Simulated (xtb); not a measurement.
# [CuN4H12]+ ([Cu(NH3)4]+) at GFN2-xTB

Aim: a structure relaxation of [CuN4H12]+ ([Cu(NH3)4]+). 

The results are computed with xtb 6.7.1.

4 further runs of the same task are left out: 4 set aside as unsound or not needed.

## (1) The molecule

The species is [CuN4H12]+ (17 atoms), meant as a singlet with charge +1. As SMILES, `[NH3]->[Cu+](<-[NH3])(<-[NH3])<-[NH3]`. The shape comes from GFN2-xTB, which is rough for such elements, and wasn't checked as a minimum. The run starts from this shape.

Bond lengths: Cu1–N2 2.108 Å, Cu1–N6 2.110 Å, Cu1–N10 2.111 Å, Cu1–N14 2.112 Å, N2–H3 1.013 Å, N2–H4 1.013 Å, N2–H5 1.013 Å, N6–H7 1.013 Å, N6–H8 1.013 Å, N6–H9 1.013 Å, N10–H11 1.013 Å, N10–H12 1.013 Å, N10–H13 1.013 Å, N14–H15 1.013 Å, N14–H16 1.013 Å, N14–H17 1.013 Å. Some angles: N2–Cu1–N6 110.0°, N2–Cu1–N10 109.6°, N2–Cu1–N14 109.7°, N6–Cu1–N10 109.4°, N6–Cu1–N14 108.8°, N10–Cu1–N14 109.4°, Cu1–N2–H3 110.7°, Cu1–N2–H4 110.6°, Cu1–N2–H5 110.5°, Cu1–N6–H7 110.6°.

## (2) A geometry optimisation at GFN2-xTB

xcontrol

```
$chrg 1
$spin 0
$end
```

geom.xyz

```xyz
17
[Cu(NH3)4]+
Cu     0.000610     0.003400     0.008680
N     -0.005380    -0.011670     2.116430
H     -0.950730     0.064300     2.472000
H      0.534770     0.764330     2.479930
H      0.397990    -0.872560     2.465680
N      1.986130     0.000050    -0.706500
H      2.001700    -0.115490    -1.712730
H      2.513910    -0.758210    -0.290990
H      2.448310     0.872210    -0.479210
N     -0.994080     1.729270    -0.689430
H     -0.881690     1.824630    -1.691500
H     -0.621610     2.560900    -0.247050
H     -1.984530     1.676330    -0.483820
N     -0.986740    -1.716740    -0.718100
H     -1.900810    -1.811100    -0.292440
H     -0.450350    -2.550080    -0.508880
H     -1.107500    -1.659570    -1.722070
```

Launch:

```
xtb geom.xyz -o vtight --input xcontrol --gfn 2 > geom.out 2> xtb.err
```

Standard output:

```text
* xtb version 6.7.1
   ID    Z sym.   atoms
    1   29 Cu     1
    2    7 N      2, 6, 10, 14
    3    1 H      3-5, 7-9, 11-13, 15-17

           -------------------------------------------------
          |                Calculation Setup                |
           -------------------------------------------------

          program call               : xtb geom.xyz -o vtight --input xcontrol --gfn 2
          coordinate file            : geom.xyz
          omp threads                :                     1

molecular fragmentation (1/2 indicates fragments):
11111111111112222
# atoms in fragment 1/2:    13     4
 fragment masses (1/2) :      114.64       17.03
CMA distance (Bohr)    :   4.715
constraining FC (au)   :  0.0500

           -------------------------------------------------
          |                 G F N 2 - x T B                 |
           -------------------------------------------------

      * Hamiltonian:
        H0-scaling (s, p, d)           1.850000    2.230000    2.230000
        zeta-weighting                 0.500000
      * Dispersion:
        s8                             2.700000
        a1                             0.520000
        a2                             5.000000
        s9                             5.000000
      * Repulsion:
        kExp                           1.500000    1.000000
        rExp                           1.000000
      * Coulomb:
        alpha                          2.000000
        third order                    shell-resolved
        anisotropic                    true
        a3                             3.000000
        a5                             4.000000
        cn-shift                       1.200000
        cn-exp                         4.000000
        max-rad                        5.000000

          ...................................................
          :                      SETUP                      :
          :.................................................:
          :  # basis functions                  38          :
          :  # atomic orbitals                  37          :
          :  # shells                           23          :
          :  # electrons                        42          :
          :  max. iterations                   250          :
          :  Hamiltonian                  GFN2-xTB          :
          :  restarted?                      false          :
          :  GBSA solvation                  false          :
          :  PC potential                    false          :
          :  electronic temp.          300.0000000     K    :
          :  accuracy                    1.0000000          :
          :  -> integral cutoff          0.2500000E+02      :
          :  -> integral neglect         0.1000000E-07      :
          :  -> SCF convergence          0.1000000E-05 Eh   :
          :  -> wf. convergence          0.1000000E-03 e    :
          :  Broyden damping             0.4000000          :
          :  net charge                          1          :
          :  unpaired electrons                  0          :
          ...................................................

 iter      E             dE          RMSdq      gap      omega  full diag
   1    -21.4874977 -0.214875E+02  0.438E+00    8.76       0.0  T
   2    -21.5565168 -0.690190E-01  0.193E+00    8.00       1.0  T
   3    -21.5597812 -0.326446E-02  0.810E-01    7.09       1.0  T
[... 5 lines of this table left out ...]
   9    -21.5600956 -0.298272E-09  0.125E-04    6.80     193.7  T

   *** convergence criteria satisfied after 9 iterations ***

         #    Occupation            Energy/Eh            Energy/eV
      -------------------------------------------------------------
         1        2.0000           -0.7591772             -20.6583
       ...           ...                  ...                  ...
        15        2.0000           -0.5641074             -15.3501
        16        2.0000           -0.5639041             -15.3446
        17        2.0000           -0.4576946             -12.4545
[... 8 lines of this table left out ...]
        26                          0.0160714               0.4373
       ...                                ...                  ...
        37                          0.2886376               7.8542
      -------------------------------------------------------------
                  HL-Gap            0.2498259 Eh            6.7981 eV
             Fermi-level           -0.3237125 Eh           -8.8087 eV

 SCC (total)                   0 d,  0 h,  0 min,  0.012 sec
 SCC setup                      ...        0 min,  0.000 sec (  1.805%)
 Dispersion                     ...        0 min,  0.000 sec (  0.839%)
 classical contributions        ...        0 min,  0.000 sec (  0.283%)
 integral evaluation            ...        0 min,  0.002 sec ( 14.653%)
 iterations                     ...        0 min,  0.006 sec ( 46.385%)
 molecular gradient             ...        0 min,  0.004 sec ( 34.520%)
 printout                       ...        0 min,  0.000 sec (  1.392%)

[... 3 lines left out ...]
         :: total energy             -21.334299380777 Eh    ::
[... 39 lines left out ...]
          :   energy convergence         0.1000000E-06 Eh   :
          :   grad. convergence          0.2000000E-03 Eh/α :
[... 26 lines left out ...]
 * total energy  :   -21.3342994 Eh     change       -0.1664091E-10 Eh
[... 15 lines left out ...]
 * total energy  :   -21.3343004 Eh     change       -0.1052303E-05 Eh
[... 16 lines left out ...]
 * total energy  :   -21.3343021 Eh     change       -0.1688698E-05 Eh
[... 16 lines left out ...]
 * total energy  :   -21.3343033 Eh     change       -0.1195963E-05 Eh
[... 15 lines left out ...]
 * total energy  :   -21.3343047 Eh     change       -0.1347190E-05 Eh
[... 15 lines left out ...]
 * total energy  :   -21.3343059 Eh     change       -0.1257071E-05 Eh
[... 15 lines left out ...]
 * total energy  :   -21.3343069 Eh     change       -0.1005940E-05 Eh
[... 15 lines left out ...]
 * total energy  :   -21.3343080 Eh     change       -0.1053901E-05 Eh
[... 15 lines left out ...]
 * total energy  :   -21.3343095 Eh     change       -0.1513491E-05 Eh
[... 15 lines left out ...]
 * total energy  :   -21.3343118 Eh     change       -0.2321392E-05 Eh
[... 15 lines left out ...]
 * total energy  :   -21.3343147 Eh     change       -0.2926413E-05 Eh
[... 16 lines left out ...]
 * total energy  :   -21.3343174 Eh     change       -0.2681528E-05 Eh
[... 16 lines left out ...]
 * total energy  :   -21.3343196 Eh     change       -0.2199464E-05 Eh
[... 16 lines left out ...]
 * total energy  :   -21.3343219 Eh     change       -0.2277147E-05 Eh
[... 16 lines left out ...]
 * total energy  :   -21.3343250 Eh     change       -0.3118587E-05 Eh
[... 17 lines left out ...]
 * total energy  :   -21.3343210 Eh     change        0.3983665E-05 Eh
[... 17 lines left out ...]
 * total energy  :   -21.3343303 Eh     change       -0.9297119E-05 Eh
[... 15 lines left out ...]
 * total energy  :   -21.3343333 Eh     change       -0.2971064E-05 Eh
[... 15 lines left out ...]
 * total energy  :   -21.3343373 Eh     change       -0.4039429E-05 Eh
[... 16 lines left out ...]
 * total energy  :   -21.3343395 Eh     change       -0.2146615E-05 Eh
[... 28 lines left out ...]
 * total energy  :   -21.3343413 Eh     change       -0.1857599E-05 Eh
[... 15 lines left out ...]
 * total energy  :   -21.3343418 Eh     change       -0.4128625E-06 Eh
[... 15 lines left out ...]
 * total energy  :   -21.3343421 Eh     change       -0.3811242E-06 Eh
[... 16 lines left out ...]
 * total energy  :   -21.3343431 Eh     change       -0.9738982E-06 Eh
[... 15 lines left out ...]
 * total energy  :   -21.3343437 Eh     change       -0.5745164E-06 Eh
[... 15 lines left out ...]
 * total energy  :   -21.3343439 Eh     change       -0.2396167E-06 Eh
[... 15 lines left out ...]
 * total energy  :   -21.3343442 Eh     change       -0.2945826E-06 Eh
[... 15 lines left out ...]
 * total energy  :   -21.3343448 Eh     change       -0.5334380E-06 Eh
[... 15 lines left out ...]
 * total energy  :   -21.3343453 Eh     change       -0.5344812E-06 Eh
[... 15 lines left out ...]
 * total energy  :   -21.3343456 Eh     change       -0.2761476E-06 Eh
[... 15 lines left out ...]
 * total energy  :   -21.3343457 Eh     change       -0.1179528E-06 Eh
[... 15 lines left out ...]
 * total energy  :   -21.3343458 Eh     change       -0.6476096E-07 Eh
[... 4 lines left out ...]
   *** GEOMETRY OPTIMIZATION CONVERGED AFTER 32 ITERATIONS ***
[... 2 lines left out ...]
 total energy gain   :        -0.0000464 Eh       -0.0291 kcal/mol
[... 15 lines left out ...]
 final structure:
[... 43 lines left out ...]
          |                Final Singlepoint                |
[... 18 lines left out ...]
          :  -> SCF convergence          0.1000000E-05 Eh   :
          :  -> wf. convergence          0.1000000E-03 e    :
[... 10 lines left out ...]
   *** convergence criteria satisfied after 3 iterations ***
[... 25 lines left out ...]
         :::::::::::::::::::::::::::::::::::::::::::::::::::::
         ::                     SUMMARY                     ::
         :::::::::::::::::::::::::::::::::::::::::::::::::::::
         :: total energy             -21.334345751445 Eh    ::
         :: gradient norm              0.000027115754 Eh/a0 ::
         :: HOMO-LUMO gap              6.797649089096 eV    ::
         ::.................................................::
         :: SCC energy               -21.560019503217 Eh    ::
         :: -> isotropic ES            0.098857429711 Eh    ::
         :: -> anisotropic ES         -0.006334915332 Eh    ::
         :: -> anisotropic XC          0.013343376641 Eh    ::
         :: -> dispersion             -0.007589967308 Eh    ::
         :: repulsion energy           0.225673751772 Eh    ::
         :: add. restraining           0.000000000000 Eh    ::
         :: total charge               1.000000000000 e     ::
         :::::::::::::::::::::::::::::::::::::::::::::::::::::

           -------------------------------------------------
          |                Property Printout                |
           -------------------------------------------------

    * Orbital Energies and Occupations

         #    Occupation            Energy/Eh            Energy/eV
      -------------------------------------------------------------
         1        2.0000           -0.7593103             -20.6619
       ...           ...                  ...                  ...
         9        2.0000           -0.6575901             -17.8939
        10        2.0000           -0.6556678             -17.8416
        11        2.0000           -0.6556527             -17.8412
[... 20 lines of this table left out ...]
        32                          0.0718888               1.9562
       ...                                ...                  ...
        37                          0.2883677               7.8469
      -------------------------------------------------------------
                  HL-Gap            0.2498090 Eh            6.7976 eV
             Fermi-level           -0.3238109 Eh           -8.8113 eV

     #   Z          covCN         q      C6AA      α(0)
     1  29 Cu       2.638     0.047   148.648    27.762
     2   7 N        3.239    -0.336    28.634     7.948
     3   1 H        0.860     0.191     1.150     1.680
[... 13 lines of this table left out ...]
    17   1 H        0.860     0.192     1.150     1.680

 Mol. C6AA /au·bohr⁶  :       2106.833094
 Mol. C8AA /au·bohr⁸  :      63386.813823
 Mol. α(0) /au        :         79.713112

Wiberg/Mayer (AO) data.
largest (>0.10) Wiberg bond orders for each atom

 ---------------------------------------------------------------------------
     #   Z sym  total        # sym  WBO       # sym  WBO       # sym  WBO
 ---------------------------------------------------------------------------
     1  29 Cu   1.548 --     6 N    0.378    10 N    0.378    14 N    0.378
                             2 N    0.378
     2   7 N    3.300 --     5 H    0.959     4 H    0.959     3 H    0.959
                             1 Cu   0.378
     3   1 H    0.963 --     2 N    0.959
     4   1 H    0.963 --     2 N    0.959
     5   1 H    0.963 --     2 N    0.959
     6   7 N    3.300 --     9 H    0.959     8 H    0.959     7 H    0.959
                             1 Cu   0.378
     7   1 H    0.963 --     6 N    0.959
     8   1 H    0.963 --     6 N    0.959
     9   1 H    0.963 --     6 N    0.959
    10   7 N    3.300 --    13 H    0.959    11 H    0.959    12 H    0.959
                             1 Cu   0.378
    11   1 H    0.963 --    10 N    0.959
    12   1 H    0.963 --    10 N    0.959
    13   1 H    0.963 --    10 N    0.959
    14   7 N    3.300 --    15 H    0.959    17 H    0.959    16 H    0.959
                             1 Cu   0.378
    15   1 H    0.963 --    14 N    0.959
    16   1 H    0.963 --    14 N    0.959
    17   1 H    0.963 --    14 N    0.959
 ---------------------------------------------------------------------------

Topologies differ in total number of bonds
Writing topology from bond orders to xtbtopo.mol

molecular dipole:
                 x           y           z       tot (Debye)
 q only:        0.000       0.000      -0.000
   full:       -0.000       0.000       0.000       0.001
molecular quadrupole (traceless):
                xx          xy          yy          xz          yz          zz
 q only:       -0.014      -0.029       0.023      -0.041       0.041      -0.009
  q+dip:       -0.020      -0.038       0.030      -0.053       0.053      -0.010
   full:       -0.018      -0.035       0.028      -0.049       0.049      -0.010

           -------------------------------------------------
          |                Geometry Summary                 |
           -------------------------------------------------

      molecular mass/u    :      131.6681418
   center of mass at/Å    :        0.0003612       0.0000306      -0.0004020
  moments of inertia/u·Å² :        0.2219020E+03   0.2227575E+03   0.2230067E+03
rotational constants/cm⁻¹ :        0.7596883E-01   0.7567705E-01   0.7559249E-01

 * 12 selected distances

     #   Z          #   Z                                           value/Å
     2   7 N        3   1 H                                       1.0129050
     2   7 N        4   1 H                                       1.0129006
     2   7 N        5   1 H                                       1.0128904 (min)
     6   7 N        7   1 H                                       1.0129116
     6   7 N        8   1 H                                       1.0129122
     6   7 N        9   1 H                                       1.0129005
    10   7 N       11   1 H                                       1.0129009
    10   7 N       12   1 H                                       1.0129101
    10   7 N       13   1 H                                       1.0129119
    14   7 N       15   1 H                                       1.0129037
    14   7 N       16   1 H                                       1.0129139 (max)
    14   7 N       17   1 H                                       1.0129079

 * 1 distinct bonds (by element types)

   Z      Z             #   av. dist./Å        max./Å        min./Å
   1 H    7 N          12     1.0129057     1.0129139     1.0128904

optimized geometry written to: xtbopt.xyz

           -------------------------------------------------
          | TOTAL ENERGY              -21.334345751445 Eh   |
          | GRADIENT NORM               0.000027115754 Eh/α |
          | HOMO-LUMO GAP               6.797649089096 eV   |
           -------------------------------------------------

------------------------------------------------------------------------
------------------------------------------------------------------------
 total:
 * wall-time:     0 d,  0 h,  0 min,  0.255 sec
 *  cpu-time:     0 d,  0 h,  0 min,  0.252 sec
 * ratio c/w:     0.989 speedup
 SCF:
 * wall-time:     0 d,  0 h,  0 min,  0.013 sec
 *  cpu-time:     0 d,  0 h,  0 min,  0.012 sec
 * ratio c/w:     0.983 speedup
 ANC optimizer:
 * wall-time:     0 d,  0 h,  0 min,  0.229 sec
 *  cpu-time:     0 d,  0 h,  0 min,  0.226 sec
 * ratio c/w:     0.989 speedup
```

Standard error:

```text
normal termination of xtb
```

Wall time 0.28 s (1 thread of Intel Xeon at 2.70GHz, shared host).

Step by step:

| step | energy from the first frame kept (eV) |
| --- | --- |
| 0 | 0.0000 |
| 2 | -0.0001 |
| 4 | -0.0001 |
| 6 | -0.0002 |
| 8 | -0.0003 |
| 10 | -0.0004 |
| 12 | -0.0006 |
| 14 | -0.0007 |
| 16 | -0.0008 |
| 18 | -0.0010 |
| 20 | -0.0011 |
| 22 | -0.0012 |
| 24 | -0.0012 |
| 26 | -0.0012 |
| 28 | -0.0012 |
| 30 | -0.0013 |
| 31 | -0.0013 |

After the run. Bond lengths: Cu1–N2 2.110 Å, Cu1–N6 2.110 Å, Cu1–N10 2.110 Å, Cu1–N14 2.110 Å, N2–H3 1.013 Å, N2–H4 1.013 Å, N2–H5 1.013 Å, N6–H7 1.013 Å, N6–H8 1.013 Å, N6–H9 1.013 Å, N10–H11 1.013 Å, N10–H12 1.013 Å, N10–H13 1.013 Å, N14–H15 1.013 Å, N14–H16 1.013 Å, N14–H17 1.013 Å. Some angles: N2–Cu1–N6 109.6°, N2–Cu1–N10 109.2°, N2–Cu1–N14 109.5°, N6–Cu1–N10 109.6°, N6–Cu1–N14 109.3°, N10–Cu1–N14 109.6°, Cu1–N2–H3 110.6°, Cu1–N2–H4 110.6°, Cu1–N2–H5 110.6°, Cu1–N6–H7 110.6°.

## (3) Outcome

Level: GFN2-xTB.

| quantity | value |
| --- | --- |
| total energy at the end | -21.33435 Eh |
| HOMO energy | -12.21 eV |
| LUMO energy | -5.41 eV |
| HOMO–LUMO gap | 6.80 eV |
| dispersion energy | -19.93 kJ/mol |
| mean polarisability (D4 model) | 79.7 bohr³ |

**Reading.** At the final geometry: Bond lengths: Cu1–N2 2.110 Å, Cu1–N6 2.110 Å, Cu1–N10 2.110 Å, Cu1–N14 2.110 Å, N2–H3 1.013 Å, N2–H4 1.013 Å, N2–H5 1.013 Å, N6–H7 1.013 Å, N6–H8 1.013 Å, N6–H9 1.013 Å, N10–H11 1.013 Å, N10–H12 1.013 Å, N10–H13 1.013 Å, N14–H15 1.013 Å, N14–H16 1.013 Å, N14–H17 1.013 Å. Some angles: N2–Cu1–N6 109.6°, N2–Cu1–N10 109.2°, N2–Cu1–N14 109.5°, N6–Cu1–N10 109.6°, N6–Cu1–N14 109.3°, N10–Cu1–N14 109.6°, Cu1–N2–H3 110.6°, Cu1–N2–H4 110.6°, Cu1–N2–H5 110.6°, Cu1–N6–H7 110.6°. The optimisation took 32 steps and changed the energy by -0.001 eV.
